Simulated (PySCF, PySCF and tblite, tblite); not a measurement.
# C2H11ClF2Si5: telling isomers apart by computed NMR, part 3 of 4

PySCF and tblite. Atoms count from 0. Earlier steps stand in the parts before.

## Step 9: Shieldings, isomer C, conformer 1: CAM-B3LYP/6-31G*

The job: settings as JSON, then the geometry in Å.

```
{"job": {"xc": "CAM-B3LYP", "basis": "6-31G*", "kind": "nmr", "pop": false}, "charge": 0, "multiplicity": 1}
C     -3.080890    -1.552132     0.623765
Si    -1.771858    -0.343917    -0.044320
F     -2.660765     0.986174    -0.398538
Si     0.114760     0.255467     1.286805
Si     0.482352     2.463993     1.905705
Si     1.469760    -0.706841    -0.434377
C      3.015885     0.184176    -1.089752
F      2.051424    -2.163236     0.045627
Si    -0.398569    -1.088006    -1.830814
Cl    -0.386640     0.229756    -3.408177
H     -3.598442    -1.132454     1.481971
H     -2.617790    -2.481437     0.938944
H     -3.832988    -1.791455    -0.123912
H      0.154902    -0.564102     2.520508
H      0.500404     3.310571     0.709065
H      1.768769     2.671787     2.581922
H     -0.547449     3.001363     2.798643
H      3.523184    -0.410596    -1.845622
H      3.732777     0.385424    -0.297655
H      2.747256     1.133562    -1.542359
H     -0.675002    -2.371156    -2.489919
```

The log of the run:

```text
coarse grid: 20912 points
cycle   1  E = -2190.1286116671  dE =  6.894e-01  |g| = 8.937e-01  |ddm| = 4.112e+00
cycle   2  E = -2190.0387110340  dE =  8.990e-02  |g| = 1.221e+00  |ddm| = 2.324e+00
cycle   3  E = -2190.2984472911  dE = -2.597e-01  |g| = 8.281e-02  |ddm| = 1.358e+00
cycle   4  E = -2190.2998768368  dE = -1.430e-03  |g| = 4.094e-02  |ddm| = 1.359e-01
cycle   5  E = -2190.3003418285  dE = -4.650e-04  |g| = 4.849e-03  |ddm| = 5.056e-02
cycle   6  E = -2190.3003512288  dE = -9.400e-06  |g| = 1.608e-03  |ddm| = 1.058e-02
final grid: 176096 points
cycle   7  E = -2190.1788250163  dE = -1.318e-05  |g| = 4.563e-03  |ddm| = 1.861e-02
cycle   8  E = -2190.1788256409  dE = -6.246e-07  |g| = 4.635e-03  |ddm| = 9.308e-03
cycle   9  E = -2190.1788305666  dE = -4.926e-06  |g| = 5.047e-04  |ddm| = 4.407e-03
cycle  10  E = -2190.1788306137  dE = -4.710e-08  |g| = 1.319e-04  |ddm| = 6.120e-04
cycle  11  E = -2190.1788306189  dE = -5.185e-09  |g| = 4.064e-05  |ddm| = 3.006e-04
cycle  12  E = -2190.1788306196  dE = -6.876e-10  |g| = 9.055e-06  |ddm| = 8.707e-05
converged SCF energy = -2190.1788306196

GIAO shielding tensors (ppm)
atom      isotropic    diamagn.    paramagn.     s11        s22        s33       span
  0 C      190.120     249.962     -59.843    176.895    194.780    198.684     21.789
  1 Si     339.594     878.692    -539.098    282.267    334.718    401.798    119.531
  2 F      393.019     469.573     -76.554    346.907    412.301    419.849     72.942
  3 Si     484.040     885.159    -401.120    448.641    476.941    526.538     77.897
  4 Si     501.336     881.988    -380.652    483.099    509.160    511.749     28.650
  5 Si     336.473     878.744    -542.271    280.618    331.418    397.383    116.764
  6 C      190.989     250.753     -59.764    178.202    194.928    199.838     21.636
  7 F      402.720     466.678     -63.958    354.252    410.911    442.997     88.745
  8 Si     381.386     883.335    -501.949    320.497    397.289    426.373    105.876
  9 Cl    1090.255    1149.623     -59.368    999.840   1131.467   1139.458    139.617
 10 H       31.548      29.285       2.263     27.219     29.647     37.776     10.557
 11 H       32.502      30.990       1.512     28.554     30.495     38.456      9.902
 12 H       31.584      28.467       3.117     27.363     29.297     38.093     10.730
 13 H       28.728      32.314      -3.585     25.770     26.574     33.841      8.071
 14 H       28.717      31.212      -2.495     25.162     27.733     33.255      8.093
 15 H       28.719      29.856      -1.137     25.075     26.706     34.377      9.302
 16 H       28.713      29.723      -1.009     24.780     26.764     34.596      9.816
 17 H       31.529      28.639       2.890     27.231     29.027     38.330     11.099
 18 H       31.530      29.934       1.596     27.273     29.647     37.671     10.398
 19 H       32.126      31.667       0.458     28.612     30.353     37.412      8.801
 20 H       26.453      30.402      -3.950     23.124     25.318     30.916      7.792
```

Wall time 2.9 min (1 thread of AMD EPYC, shared host); peak memory 1.1 GiB.

Key values: HOMO -8.14 eV, LUMO -1.01 eV; dipole 1.81 D.

## Step 10: Averages, isomer C: properties at CAM-B3LYP/6-31G*

The job: settings as JSON, then the geometry in Å.

```
{"job": {"study": "conf", "smiles": "C[Si@@]1(F)[Si@H]([SiH3])[Si@@](C)(F)[Si@@H]1Cl", "search": {"seed": 853, "n_embed": 45, "ff_keep": 10, "window": 2.5, "nmax": 6, "temps": [250, 298.15, 350], "t_ref": 298.15, "order": 0.0005}, "level": {"nmr": {"xc": "CAM-B3LYP", "basis": "6-31G*"}}, "kind": "conf"}, "charge": 0, "multiplicity": 1}
C     -3.080890    -1.552132     0.623765
Si    -1.771858    -0.343917    -0.044320
F     -2.660765     0.986174    -0.398538
Si     0.114760     0.255467     1.286805
Si     0.482352     2.463993     1.905705
Si     1.469760    -0.706841    -0.434377
C      3.015885     0.184176    -1.089752
F      2.051424    -2.163236     0.045627
Si    -0.398569    -1.088006    -1.830814
Cl    -0.386640     0.229756    -3.408177
H     -3.598442    -1.132454     1.481971
H     -2.617790    -2.481437     0.938944
H     -3.832988    -1.791455    -0.123912
H      0.154902    -0.564102     2.520508
H      0.500404     3.310571     0.709065
H      1.768769     2.671787     2.581922
H     -0.547449     3.001363     2.798643
H      3.523184    -0.410596    -1.845622
H      3.732777     0.385424    -0.297655
H      2.747256     1.133562    -1.542359
H     -0.675002    -2.371156    -2.489919
```

The log of the run:

```text
conformer  sym    E(xTB)   E(DFT)   G(298.15 K)  weight  dipole/D
    1     C1      0.000    0.000    0.000   1.0000    1.805

mean shielding (ppm) by class
class atoms           250 K   298.15 K      350 K
  0 C  0             190.12     190.12     190.12
  1 Si 1            339.594    339.594    339.594
  2 F  2            393.019    393.019    393.019
  3 Si 3             484.04     484.04     484.04
  4 Si 4            501.336    501.336    501.336
  5 Si 5            336.473    336.473    336.473
  6 C  6            190.989    190.989    190.989
  7 F  7             402.72     402.72     402.72
  8 Si 8            381.386    381.386    381.386
  9 Cl 9           1090.255   1090.255   1090.255
 10 H  10,11,12      31.878     31.878     31.878
 11 H  13            28.728     28.728     28.728
 12 H  14,15,16      28.716     28.716     28.716
 13 H  17,18,19      31.728     31.728     31.728
 14 H  20            26.453     26.453     26.453
```

The search (ETKDG and KDG, MMFF94s, GFN2-xTB) embedded 45 structures, kept 2 distinct ones after the force field and 1 after xTB; 1 was carried on (window 2.5 kcal/mol at the search's own energies). Energies: CAM-B3LYP/6-31G* with D3(BJ).

Conformer by conformer (298 K):

```tsv
no.	group	mirror pair	ΔE xTB	ΔE DFT	ΔG	weight (%)	μ (D)	A, B, C (GHz)
1	C1	no	0.00	0.00	0.00	100.0	1.80	0.51, 0.47, 0.35
```

Energies in kcal/mol. ΔG holds xTB vibrations and rotation, symmetry numbers and mirror pairs.

Shifts against references run at the same level (19F CFCl3 206.2, 1H TMS 32.47, 13C TMS 195.1, 29Si TMS 417.5 ppm of shielding), by class of atoms, at 298 K:

```tsv
atoms	environment	average
C0	methyl carbon bonded to Si	4.9
C6	methyl carbon bonded to Si	4.1
H20	hydrogen on a silicon bonded to Cl, 2 Si, in a 4-membered ring	6.01
H14, H15, H16	hydrogen on a silicon bonded to Si	3.75
H13	hydrogen on a silicon bonded to 3 Si, in a 4-membered ring	3.74
H17, H18, H19	hydrogen on a methyl carbon bonded to Si	0.74
H10, H11, H12	hydrogen on a methyl carbon bonded to Si	0.59
Si5	silicon bonded to C, F, 2 Si, in a 4-membered ring	81.0
Si1	silicon bonded to C, F, 2 Si, in a 4-membered ring	77.9
Si8	silicon bonded to Cl, 2 Si, H, in a 4-membered ring	36.1
Si3	silicon bonded to 3 Si, H, in a 4-membered ring	-66.6
Si4	silicon bonded to Si, 3 H	-83.9
F2	fluorine bonded to Si	-186.9
F7	fluorine bonded to Si	-196.6
Cl9	chlorine bonded to Si	1090 (σ)
```

Effective distances for nuclear Overhauser effects, ⟨r⁻⁶⟩^(−1/6) over all pairs of two classes (Å): H13···H14 3.78.

## Step 11: GFN2-xTB relaxation, isomer D, conformer 1

The job: settings as JSON, then the geometry in Å.

```
{"job": {"xc": "GFN2-xTB", "basis": "xTB", "kind": "relax"}, "charge": 0, "multiplicity": 1}
C     -0.934900    -2.367800    -1.811800
Si    -0.645600    -1.534000    -0.225800
F     -1.571500    -2.144900     0.928800
Si    -0.710600     0.722700    -0.318400
Si    -2.511200     1.540700     0.754500
Si     1.117800     0.736300     1.004000
C      2.394300     1.944100     0.499000
F      0.778000     0.898900     2.560700
Si     1.544000    -1.404700     0.386700
Cl     2.795100    -1.517100    -1.214800
H     -0.333300    -1.953400    -2.620200
H     -1.993100    -2.271600    -2.118900
H     -0.729200    -3.434900    -1.746300
H     -0.440000     1.244900    -1.683100
H     -3.738500     1.278900    -0.046300
H     -2.685800     0.952600     2.108800
H     -2.381200     3.019200     0.892900
H      2.632600     1.867500    -0.563400
H      2.069500     2.972600     0.699800
H      3.333500     1.794300     1.059400
H      2.001200    -2.327400     1.453800
```

The log of the run:

```text
step      E/eV     max force
  0    -887.56211    2.354
  1    -887.77529    1.143
  2    -887.89722    0.931
  3    -887.95997    0.943
  4    -888.05281    0.621
  5    -888.12486    0.692
  6    -888.20062    0.694
  7    -888.25717    0.502
  8    -888.29978    0.505
  9    -888.32970    0.399
 10    -888.35585    0.342
 11    -888.38208    0.346
 12    -888.40085    0.282
 13    -888.40976    0.193
 14    -888.41511    0.176
 15    -888.42152    0.173
 16    -888.42939    0.242
 17    -888.43778    0.220
 18    -888.44506    0.174
 19    -888.45098    0.220
 20    -888.45660    0.259
 21    -888.46294    0.233
 22    -888.46823    0.151
 23    -888.47186    0.147
 24    -888.47499    0.137
 25    -888.47818    0.163
 26    -888.48087    0.121
 27    -888.48264    0.077
 28    -888.48398    0.077
 29    -888.48568    0.123
 30    -888.48816    0.163
 31    -888.49072    0.133
 32    -888.49228    0.067
 33    -888.49299    0.046
 34    -888.49352    0.063
 35    -888.49417    0.070
 36    -888.49485    0.065
 37    -888.49536    0.046
 38    -888.49570    0.032
 39    -888.49570    0.032
 40    -888.49585    0.028
 41    -888.49629    0.025
 42    -888.49636    0.021
 43    -888.49650    0.019
 44    -888.49658    0.018
 45    -888.49676    0.033
 46    -888.49693    0.037
 47    -888.49706    0.025
 48    -888.49712    0.014
 49    -888.49716    0.016
 50    -888.49720    0.020
 51    -888.49724    0.019
 52    -888.49729    0.022
 53    -888.49733    0.020
 54    -888.49737    0.015
 55    -888.49740    0.012
 56    -888.49743    0.015
 57    -888.49746    0.013
 58    -888.49749    0.010
 59    -888.49751    0.010
 60    -888.49753    0.010
 61    -888.49754    0.011
 62    -888.49755    0.010
 63    -888.49757    0.010
 64    -888.49760    0.013
 65    -888.49763    0.015
 66    -888.49768    0.016
 67    -888.49773    0.015
 68    -888.49778    0.017
 69    -888.49781    0.014
 70    -888.49784    0.017
 71    -888.49788    0.016
 72    -888.49792    0.019
 73    -888.49797    0.015
 74    -888.49801    0.012
 75    -888.49803    0.012
 76    -888.49804    0.011
 77    -888.49805    0.013
 78    -888.49807    0.013
 79    -888.49809    0.014
 80    -888.49811    0.013
 81    -888.49813    0.014
 82    -888.49815    0.010
 83    -888.49816    0.011
 84    -888.49817    0.015
 85    -888.49818    0.018
 86    -888.49820    0.015
 87    -888.49822    0.009
 88    -888.49823    0.006
 89    -888.49824    0.008
 90    -888.49825    0.012
 91    -888.49827    0.014
 92    -888.49829    0.013
 93    -888.49832    0.011
 94    -888.49833    0.011
 95    -888.49834    0.008
 96    -888.49835    0.009
 97    -888.49836    0.006
 98    -888.49836    0.004
 99    -888.49836    0.003
```

Gain 0.936 eV; displacement 0.27 Å root mean square.

## Step 12: Shieldings, isomer D, conformer 1: CAM-B3LYP/6-31G*

The job: settings as JSON, then the geometry in Å.

```
{"job": {"xc": "CAM-B3LYP", "basis": "6-31G*", "kind": "nmr", "pop": false}, "charge": 0, "multiplicity": 1}
C     -1.017117    -2.595580    -1.961638
Si    -0.579174    -1.584678    -0.409927
F     -1.530384    -2.254360     0.748975
Si    -0.861973     0.780402    -0.208344
Si    -2.742050     1.692141     0.808853
Si     1.271328     0.801856     0.870658
C      2.625304     2.102424     0.559716
F      0.964239     0.963398     2.475645
Si     1.620224    -1.504883     0.464376
Cl     2.985494    -1.739792    -1.070995
H     -0.417968    -2.280360    -2.809960
H     -2.063755    -2.476467    -2.230628
H     -0.838972    -3.657127    -1.805642
H     -0.727724     1.397459    -1.552050
H     -3.974913     1.441368     0.051870
H     -2.923549     1.115146     2.141094
H     -2.649513     3.148406     0.971847
H      2.958049     2.074472    -0.472986
H      2.265175     3.107256     0.765981
H      3.492487     1.929972     1.193145
H      2.135875    -2.444109     1.469537
```

The log of the run:

```text
coarse grid: 20912 points
cycle   1  E = -2190.1290593121  dE =  6.700e-01  |g| = 8.970e-01  |ddm| = 4.100e+00
cycle   2  E = -2190.0419293156  dE =  8.713e-02  |g| = 1.218e+00  |ddm| = 2.460e+00
cycle   3  E = -2190.2986072225  dE = -2.567e-01  |g| = 8.405e-02  |ddm| = 1.475e+00
cycle   4  E = -2190.3000761114  dE = -1.469e-03  |g| = 4.090e-02  |ddm| = 1.409e-01
cycle   5  E = -2190.3005481442  dE = -4.720e-04  |g| = 5.236e-03  |ddm| = 5.414e-02
cycle   6  E = -2190.3005583241  dE = -1.018e-05  |g| = 1.377e-03  |ddm| = 1.044e-02
cycle   7  E = -2190.3005591481  dE = -8.241e-07  |g| = 3.185e-04  |ddm| = 3.208e-03
final grid: 176096 points
cycle   8  E = -2190.1782376013  dE = -1.095e-05  |g| = 3.857e-03  |ddm| = 1.775e-02
cycle   9  E = -2190.1782378104  dE = -2.091e-07  |g| = 4.068e-03  |ddm| = 7.162e-03
cycle  10  E = -2190.1782413883  dE = -3.578e-06  |g| = 4.685e-04  |ddm| = 3.732e-03
cycle  11  E = -2190.1782414277  dE = -3.938e-08  |g| = 9.978e-05  |ddm| = 5.938e-04
cycle  12  E = -2190.1782414301  dE = -2.389e-09  |g| = 2.835e-05  |ddm| = 2.061e-04
cycle  13  E = -2190.1782414304  dE = -2.774e-10  |g| = 5.954e-06  |ddm| = 5.246e-05
converged SCF energy = -2190.1782414304

GIAO shielding tensors (ppm)
atom      isotropic    diamagn.    paramagn.     s11        s22        s33       span
  0 C      189.964     250.064     -60.100    177.544    192.335    200.014     22.470
  1 Si     332.334     878.932    -546.597    276.766    329.407    390.829    114.063
  2 F      413.094     469.119     -56.024    373.269    413.152    452.862     79.593
  3 Si     484.665     885.613    -400.948    448.302    486.904    518.789     70.487
  4 Si     496.778     881.233    -384.456    480.652    504.212    505.470     24.818
  5 Si     332.313     878.933    -546.620    276.767    329.395    390.777    114.011
  6 C      189.964     250.070     -60.107    177.542    192.332    200.018     22.476
  7 F      413.100     469.121     -56.021    373.266    413.157    452.877     79.611
  8 Si     380.962     883.569    -502.606    312.617    403.533    426.737    114.120
  9 Cl    1095.955    1149.605     -53.650   1017.129   1134.108   1136.628    119.500
 10 H       32.137      30.878       1.260     28.126     30.614     37.672      9.545
 11 H       31.532      29.639       1.892     27.133     29.670     37.793     10.660
 12 H       31.543      28.408       3.135     27.444     29.046     38.139     10.696
 13 H       29.064      33.404      -4.341     26.573     27.132     33.486      6.912
 14 H       28.652      29.452      -0.799     24.867     26.734     34.356      9.490
 15 H       28.510      30.263      -1.753     24.838     27.204     33.490      8.652
 16 H       28.652      29.453      -0.801     24.865     26.736     34.355      9.490
 17 H       32.137      30.877       1.260     28.126     30.614     37.672      9.546
 18 H       31.532      29.641       1.891     27.134     29.671     37.793     10.659
 19 H       31.542      28.406       3.136     27.443     29.045     38.139     10.696
 20 H       26.178      30.325      -4.147     22.821     25.228     30.486      7.665
```

It took 3.4 min on 1 thread of AMD EPYC, shared host; peak memory 1.1 GiB.

Key values: HOMO -8.09 eV, LUMO -0.90 eV; dipole 1.98 D.

(Part 3 of 4 ends here.)
